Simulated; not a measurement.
# CsHgF3: the cost of one run

Computed with an electronic-structure code (DFT PBEsol, scalar-relativistic, plane waves, PAW, unless a step's input says otherwise).

2 further runs of the same task are left out: 2 set aside as unsound or not needed.

## (1) The starting structure

It takes space group Pm-3m (No. 221, cubic). Conventional cell: a = 5.534 Å, b = 5.534 Å, c = 5.534 Å, α = 90.00°, β = 90.00°, γ = 90.00°. Cs (site symmetry m-3m) is surrounded by 12 Br at 3.91 Å. Hg (site symmetry m-3m) has 6 Br at 2.77 Å as nearest neighbours. Br (site symmetry 4/mmm) is surrounded by 2 Hg at 2.77 Å and 4 Cs at 3.91 Å.

Structure file:

```cif
data_structure
_symmetry_space_group_name_H-M 'Pm-3m'
_symmetry_Int_Tables_number 221
_cell_length_a 5.5339
_cell_length_b 5.5339
_cell_length_c 5.5339
_cell_angle_alpha 90.000
_cell_angle_beta 90.000
_cell_angle_gamma 90.000
_cell_volume 169.47
loop_
_atom_site_label
_atom_site_type_symbol
_atom_site_symmetry_multiplicity
_atom_site_Wyckoff_symbol
_atom_site_fract_x
_atom_site_fract_y
_atom_site_fract_z
_atom_site_occupancy
Cs1 Cs 1 a 0.00000 0.00000 0.00000 1
Hg1 Hg 1 b 0.50000 0.50000 0.50000 1
Br1 Br 3 c 0.00000 0.50000 0.50000 1
```

This cell was relaxed beforehand with the same method: volume 33.89 Å³/atom, gap on the mesh none (metal).

## (2) Br → F: the starting cell

CsHgF3 starts from the relaxed positions of CsHgBr3, with all lengths scaled by 0.820, a guess from tabulated radii.

## (3) Quick check of gap, pressure and forces (CsHgF3)

input.yaml reads:

```yaml
crystal:
  lattice:
    - [4.5386620648, 0.0, 0.0]
    - [0.0, 4.5386620648, 0.0]
    - [0.0, 0.0, 4.5386620648]
  atoms:
    - { symbol: Cs, position: [0.0, 0.0, 0.0] }
    - { symbol: Hg, position: [0.5, 0.5, 0.5] }
    - { symbol: F, position: [0.0, 0.5, 0.5] }
    - { symbol: F, position: [0.5, 0.0, 0.5] }
    - { symbol: F, position: [0.5, 0.5, 0.0] }
basis:
  ecutwfc: 420
kpoints:
  mp_grid: { grid: [4, 4, 4] }
hamiltonian:
  xc: pbesol
scf:
  occupations: { method: gaussian, width: 0.1 }
output:
  forces: true
  stress: true
  eigenvalues: true
```

Run with:

```
$ dft run input.yaml --threads 1 --pin off --max-ram 2560MiB --backend cpu --events-out ev --progress --plain --runs-dir out
```

Q: Estimate wall time and peak memory on 1 thread of Arm Neoverse V1, shared host.

About 2.1 s, with a peak of 0.34 GiB.
